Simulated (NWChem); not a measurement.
**the pair C2H5N···SiNH2F: a chain of runs**

Wanted: a single-point energy (singlet C2H7FN2Si, M06-2X-D3(0)/def2-SVP), then the energy (singlet C2H5N, M06-2X-D3(0)/def2-SVP), then the energy (singlet SiNH2F, M06-2X-D3(0)/def2-SVP), then a single-point energy (singlet C2H5N, M06-2X-D3(0)/def2-SVP), then the energy (singlet SiNH2F, M06-2X-D3(0)/def2-SVP) of C2H7FN2Si and its partners. 

Program for the calculation: NWChem 7.3.0.

**1. The structure to begin with**

C2H7FN2Si: 13 atoms, total charge 0, spin state singlet. The two molecules were placed rigidly side by side, at 0.9 times their contact distance; the pair isn't optimised.

Bond lengths: C1–C2 1.493 Å, C2–N3 1.263 Å, N9–Si10 1.702 Å, Si10–F11 1.622 Å, C1–H4 1.094 Å, C1–H5 1.092 Å, C1–H6 1.094 Å, C2–H7 1.095 Å, N3–H8 1.023 Å, N9–H12 1.010 Å, N9–H13 1.008 Å. Some angles: C1–C2–N3 127.9°, N9–Si10–F11 98.5°, C1–C2–H7 115.5°, N3–C2–H7 116.6°, C2–C1–H4 110.3°, C2–C1–H5 111.6°, C2–C1–H6 110.3°, C2–N3–H8 110.6°, Si10–N9–H12 125.0°, Si10–N9–H13 122.2°.

**2. The energy at M06-2X-D3(0)/def2-SVP (run 1)**

c2h7fn2si.nw reads:

```
start c2h7fn2si
memory 2200 mb

geometry units angstroms noautosym nocenter noautoz
   C       -0.471200       0.591890      -0.316000
   C        0.663100      -0.171010       0.284300
   N        0.697800      -1.395010       0.593600
   H       -0.168400       1.032790      -1.270700
   H       -1.342300      -0.045410      -0.480200
   H       -0.756700       1.422790       0.336400
   H        1.571900       0.409690       0.476500
   H       -0.194200      -1.845710       0.376100
   N       -0.650370       3.148880      -2.922150
   Si       1.018390       3.371040      -2.671480
   F        1.495480       1.831390      -2.853580
   H       -1.094280       2.262990      -3.119600
   H       -1.305150       3.914630      -2.885640
end

basis "ao basis" spherical bse
   C library def2-SVP
   N library def2-SVP
   H library def2-SVP
   Si library def2-SVP
   F library def2-SVP
end

dft
   xc m06-2x
   disp vdw 3
   grid fine
   convergence energy 1e-08
   maxiter 100
   mulliken
   print low
end

task dft energy
```

The run is started by

```bash
$ nwchem c2h7fn2si.nw > c2h7fn2si.out
```

The log of the run, shortened:

```text
[...]
 d= 0,ls=0.0,diis     1   -578.7318417435 -8.45D+02  1.02D-02  8.32D-01     4.2
[...]
 d= 0,ls=0.0,diis    10   -578.8405388058 -7.08D-09  1.12D-06  2.92D-09    36.9
         Total DFT energy =     -578.840538805754
      One electron energy =    -1325.030591593430
           Coulomb energy =      538.537820655850
    Exchange-Corr. energy =      -58.523862600404
 Nuclear repulsion energy =      266.176377381659
    Dispersion correction =       -0.000282649430
[...]
      Total Density - Mulliken Population Analysis
     ---------------------------------------------
    Atom       Charge   Shell Charges
 -----------   ------   -------------------------------------------------------
    1 C    6     6.05   1.99  0.88  0.12  2.13  0.91  0.02
    2 C    6     6.10   1.99  0.91  0.28  2.02  0.84  0.06
    3 N    7     7.16   1.99  1.03  0.51  2.33  1.27  0.03
    4 H    1     0.96   0.73  0.20  0.02
    5 H    1     0.97   0.74  0.20  0.02
    6 H    1     0.94   0.74  0.18  0.02
    7 H    1     0.95   0.76  0.18  0.02
    8 H    1     0.90   0.73  0.12  0.04
    9 N    7     7.41   1.99  0.97  0.44  2.45  1.55  0.01
   10 Si  14    13.48   2.00  1.99  1.19  0.60  5.93  0.93  0.57  0.28
[...]
```

It took 38 s on 1 thread of Intel Xeon Platinum 8375C at 2.90GHz (Ice Lake), shared host; peak memory 0.12 GiB.

**3. C2H5N: a single-point energy at M06-2X-D3(0)/def2-SVP (run 2)**

nw.nw reads:

```
start nw
memory 2200 mb
geometry noautosym nocenter noautoz
   C     -0.471200     0.591890    -0.316000
   C      0.663100    -0.171010     0.284300
   N      0.697800    -1.395010     0.593600
   H     -0.168400     1.032790    -1.270700
   H     -1.342300    -0.045410    -0.480200
   H     -0.756700     1.422790     0.336400
   H      1.571900     0.409690     0.476500
   H     -0.194200    -1.845710     0.376100
end
basis spherical bse
   * library def2-SVP
end
dft
   xc m06-2x
   disp vdw 3
   grid fine
   convergence energy 1e-08
   iterations 100
   mulliken
   print low
end
task dft
```

The run is started by

```bash
$ nwchem nw.nw > nw.out
```

The log of the run, shortened:

```text
[...]
 d= 0,ls=0.0,diis     1   -133.7260194012 -2.05D+02  1.32D-02  3.46D-01     1.4
[...]
 d= 0,ls=0.0,diis     8   -133.7776086665  1.97D-09  4.17D-06  2.10D-07     8.8
         Total DFT energy =     -133.777608666515
      One electron energy =     -320.024529050400
           Coulomb energy =      134.594758361696
    Exchange-Corr. energy =      -19.507511291714
 Nuclear repulsion energy =       71.159689143608
    Dispersion correction =       -0.000015829705
[...]
      Total Density - Mulliken Population Analysis
     ---------------------------------------------
    Atom       Charge   Shell Charges
 -----------   ------   -------------------------------------------------------
    1 C    6     6.05   1.99  0.88  0.13  2.13  0.89  0.02
    2 C    6     6.11   1.99  0.91  0.29  2.02  0.84  0.06
    3 N    7     7.16   1.99  1.03  0.51  2.33  1.27  0.03
    4 H    1     0.93   0.74  0.18  0.02
    5 H    1     0.96   0.74  0.19  0.02
    6 H    1     0.93   0.74  0.18  0.02
    7 H    1     0.95   0.76  0.18  0.02
    8 H    1     0.90   0.73  0.12  0.04
[...]
```

Wall time 9.6 s (1 thread of Intel Xeon Platinum 8375C at 2.90GHz (Ice Lake), shared host); peak memory 0.12 GiB.

**4. SiNH2F: a single-point energy at M06-2X-D3(0)/def2-SVP (run 3)**

job.nw reads:

```
start job
memory total 2200 mb

geometry units angstrom noautosym nocenter noautoz
   N     -0.650370     3.148880    -2.922150
   Si     1.018390     3.371040    -2.671480
   F      1.495480     1.831390    -2.853580
   H     -1.094280     2.262990    -3.119600
   H     -1.305150     3.914630    -2.885640
end

basis spherical bse
   N library def2-SVP
   Si library def2-SVP
   F library def2-SVP
   H library def2-SVP
end

dft
   xc m06-2x
   disp vdw 3
   grid fine
   convergence energy 1e-08
   iterations 100
   mulliken
   noprint "final vectors analysis"
end

task dft
```

The run is started by

```bash
$ nwchem job.nw > job.out
```

The log of the run, shortened:

```text
[...]
          Wavefunction type:  closed shell.
          No. of atoms     :     5
          No. of electrons :    32
[...]
          Charge           :     0
          Spin multiplicity:     1
[...]
          AO basis - number of functions:    56
[...]
              XC Information
              --------------
                       M06-2X Method XC Functional
                     Hartree-Fock (Exact) Exchange  0.540
                        M06-2X Exchange Functional  1.000
                      M06-2X Correlation Potential  1.000
[...]
 d= 0,ls=0.0,diis     1   -445.0022865767 -5.47D+02  1.48D-02  4.98D-01     0.8
[...]
 d= 0,ls=0.0,diis     8   -445.0608016059 -3.82D-09  1.11D-06  3.34D-09     5.2
         Total DFT energy =     -445.060801605940
      One electron energy =     -818.762501089689
           Coulomb energy =      310.939968564103
    Exchange-Corr. energy =      -39.014849935262
 Nuclear repulsion energy =      101.776595296423
    Dispersion correction =       -0.000014441515
[...]
      Total Density - Mulliken Population Analysis
     ---------------------------------------------
    Atom       Charge   Shell Charges
 -----------   ------   -------------------------------------------------------
    1 N    7     7.41   1.99  0.97  0.44  2.45  1.55  0.01
    2 Si  14    13.50   2.00  1.99  1.18  0.61  5.93  0.93  0.58  0.28
    3 F    9     9.39   1.99  1.11  0.81  3.34  2.13  0.00
    4 H    1     0.85   0.69  0.11  0.04
    5 H    1     0.85   0.70  0.10  0.04
[...]
```

It took 6 s on 1 thread of Intel Xeon Platinum 8375C at 2.90GHz (Ice Lake), shared host; peak memory 0.12 GiB.

**5. C2H5N among ghost functions: the energy at M06-2X-D3(0)/def2-SVP (with ghost functions) (run 4)**

struct.nw reads:

```
start struct
title "C2H5N M06-2X"
memory 2200 mb
charge 0

geometry units angstrom noautosym nocenter noautoz
C       -0.471200       0.591890      -0.316000
C        0.663100      -0.171010       0.284300
N        0.697800      -1.395010       0.593600
H       -0.168400       1.032790      -1.270700
H       -1.342300      -0.045410      -0.480200
H       -0.756700       1.422790       0.336400
H        1.571900       0.409690       0.476500
H       -0.194200      -1.845710       0.376100
bqN     -0.650370     3.148880    -2.922150
bqSi     1.018390     3.371040    -2.671480
bqF      1.495480     1.831390    -2.853580
bqH     -1.094280     2.262990    -3.119600
bqH     -1.305150     3.914630    -2.885640
end

basis spherical bse
C library def2-SVP
N library def2-SVP
H library def2-SVP
bqN library N def2-SVP
bqSi library Si def2-SVP
bqF library F def2-SVP
bqH library H def2-SVP
end

dft
xc m06-2x
mult 1
disp vdw 3
grid fine
convergence energy 1e-08
iterations 100
mulliken
noprint "final vectors analysis"
end

task dft energy
```

The run is started by

```bash
$ nwchem struct.nw > struct.out
```

The log of the run, shortened:

```text
[...]
          Wavefunction type:  closed shell.
          No. of atoms     :    13
          No. of electrons :    24
[...]
          Charge           :     0
          Spin multiplicity:     1
[...]
          AO basis - number of functions:   123
[...]
              XC Information
              --------------
                       M06-2X Method XC Functional
                     Hartree-Fock (Exact) Exchange  0.540
                        M06-2X Exchange Functional  1.000
                      M06-2X Correlation Potential  1.000
[...]
 d= 0,ls=0.0,diis     1   -133.7262249350 -2.05D+02  7.16D-03  3.46D-01     3.8
[...]
 d= 0,ls=0.0,diis     8   -133.7777950368  1.88D-09  2.27D-06  2.11D-07    28.0
         Total DFT energy =     -133.777795036812
      One electron energy =     -320.021199856121
           Coulomb energy =      134.590608553332
    Exchange-Corr. energy =      -19.506877047926
 Nuclear repulsion energy =       71.159689143608
    Dispersion correction =       -0.000015829705
[...]
      Total Density - Mulliken Population Analysis
     ---------------------------------------------
    Atom       Charge   Shell Charges
 -----------   ------   -------------------------------------------------------
    1 C    6     6.07   1.99  0.88  0.13  2.13  0.91  0.02
    2 C    6     6.11   1.99  0.91  0.29  2.02  0.84  0.06
    3 N    7     7.16   1.99  1.03  0.51  2.33  1.27  0.03
    4 H    1     0.91   0.74  0.15  0.02
    5 H    1     0.96   0.74  0.20  0.02
    6 H    1     0.93   0.74  0.18  0.02
    7 H    1     0.95   0.76  0.18  0.02
    8 H    1     0.90   0.73  0.12  0.04
    9 X    0    -0.00  -0.00  0.00 -0.00 -0.00  0.00 -0.00
   10 X    0     0.00   0.00  0.00 -0.00  0.00  0.00 -0.00  0.00  0.00
[...]
```

It took 29 s on 1 thread of Intel Xeon Platinum 8375C at 2.90GHz (Ice Lake), shared host; peak memory 0.13 GiB.

**6. SiNH2F among ghost functions: a single-point energy at M06-2X-D3(0)/def2-SVP (with ghost functions) (run 5)**

struct.nw reads:

```
echo
start struct
memory total 2200 mb
geometry units bohr noautosym nocenter noautoz
 N   -1.22902118   5.95052080  -5.52206320
 Si   1.92447819   6.37034236  -5.04836555
 F    2.82604762   3.46082553  -5.39248467
 H   -2.06788950   4.27643132  -5.89518962
 H   -2.46637605   7.39757858  -5.45306929
 bqC     -0.890439     1.118510    -0.597153
 bqC      1.253077    -0.323162     0.537249
 bqN      1.318651    -2.636187     1.121741
 bqH     -0.318230     1.951690    -2.401275
 bqH     -2.536579    -0.085812    -0.907446
 bqH     -1.429956     2.688683     0.635704
 bqH      2.970460     0.774202     0.900454
 bqH     -0.366985    -3.487886     0.710726
end
basis spherical bse
 N library def2-SVP
 Si library def2-SVP
 F library def2-SVP
 H library def2-SVP
 bqC library C def2-SVP
 bqN library N def2-SVP
 bqH library H def2-SVP
end
dft
 xc m06-2x
 disp vdw 3
 grid fine
 convergence energy 1e-08
 maxiter 100
 mulliken
 print low
end
task dft energy
```

The run is started by

```bash
$ nwchem struct.nw > struct.out
```

The log of the run, shortened:

```text
[...]
 d= 0,ls=0.0,diis     1   -445.0043829557 -5.47D+02  7.04D-03  4.95D-01     3.8
[...]
 d= 0,ls=0.0,diis     8   -445.0628955461 -4.14D-09  5.33D-07  2.89D-09    27.7
         Total DFT energy =     -445.062895546126
      One electron energy =     -818.712534607534
           Coulomb energy =      310.882144917507
    Exchange-Corr. energy =      -39.009079380682
 Nuclear repulsion energy =      101.776587966103
    Dispersion correction =       -0.000014441520
[...]
      Total Density - Mulliken Population Analysis
     ---------------------------------------------
    Atom       Charge   Shell Charges
 -----------   ------   -------------------------------------------------------
    1 N    7     7.41   1.99  0.97  0.44  2.45  1.55  0.01
    2 Si  14    13.48   2.00  1.99  1.19  0.59  5.93  0.93  0.57  0.28
    3 F    9     9.38   1.99  1.11  0.81  3.34  2.12  0.00
    4 H    1     0.85   0.69  0.11  0.04
    5 H    1     0.85   0.70  0.10  0.04
    6 X    0    -0.01  -0.00  0.00 -0.01 -0.00 -0.00 -0.00
    7 X    0     0.00  -0.00 -0.00  0.00 -0.00  0.00 -0.00
    8 X    0     0.00  -0.00 -0.00  0.00 -0.00  0.00 -0.00
    9 X    0     0.04  -0.00  0.04  0.00
   10 X    0     0.00   0.00  0.00 -0.00
[...]
```

It took 29 s on 1 thread of Intel Xeon Platinum 8375C at 2.90GHz (Ice Lake), shared host; peak memory 0.13 GiB.

**7. Outcome**

```
                                                                                                                   quantity          value
                                                                                 run 1, M06-2X-D3(0)/def2-SVP: total energy  -578.84054 Eh
                                                                            run 1, M06-2X-D3(0)/def2-SVP: dispersion energy   -0.74 kJ/mol
                                                                                                        C2H5N: total energy  -133.77761 Eh
                                                                                                   C2H5N: dispersion energy   -0.04 kJ/mol
                                                                                                       SiNH2F: total energy  -445.06080 Eh
                                                                                                      SiNH2F: dipole moment         2.48 D
                                                                                                  SiNH2F: dispersion energy   -0.04 kJ/mol
                                                                                  C2H5N among ghost functions: total energy  -133.77780 Eh
                                                                                 C2H5N among ghost functions: dipole moment         2.42 D
                                                                             C2H5N among ghost functions: dispersion energy   -0.04 kJ/mol
                                                                                 SiNH2F among ghost functions: total energy  -445.06290 Eh
                                                                            SiNH2F among ghost functions: dispersion energy   -0.04 kJ/mol
              interaction energy of the rigid parts C2H5N and SiNH2F (parts in their own basis; closest atoms 2.41 Å apart)      -0.058 eV
interaction energy of the rigid parts C2H5N and SiNH2F (parts in the whole basis, counterpoise; closest atoms 2.41 Å apart)       0.004 eV
```

**Reading.** The interaction energy of the rigid parts C2H5N and SiNH2F (parts in their own basis; closest atoms 2.41 Å apart) is −0.06 eV (−5.6 kJ/mol). Without counterpoise this holds the superposition error of the basis. The interaction energy of the rigid parts C2H5N and SiNH2F (parts in the whole basis, counterpoise; closest atoms 2.41 Å apart) is 0.00 eV (0.4 kJ/mol). The basis-set superposition error is 6.0 kJ/mol. It is larger than the uncorrected attraction, which is thus an artefact of the basis. Mulliken charges (SiNH2F) run from -0.41 on N1 to +0.50 on Si2.
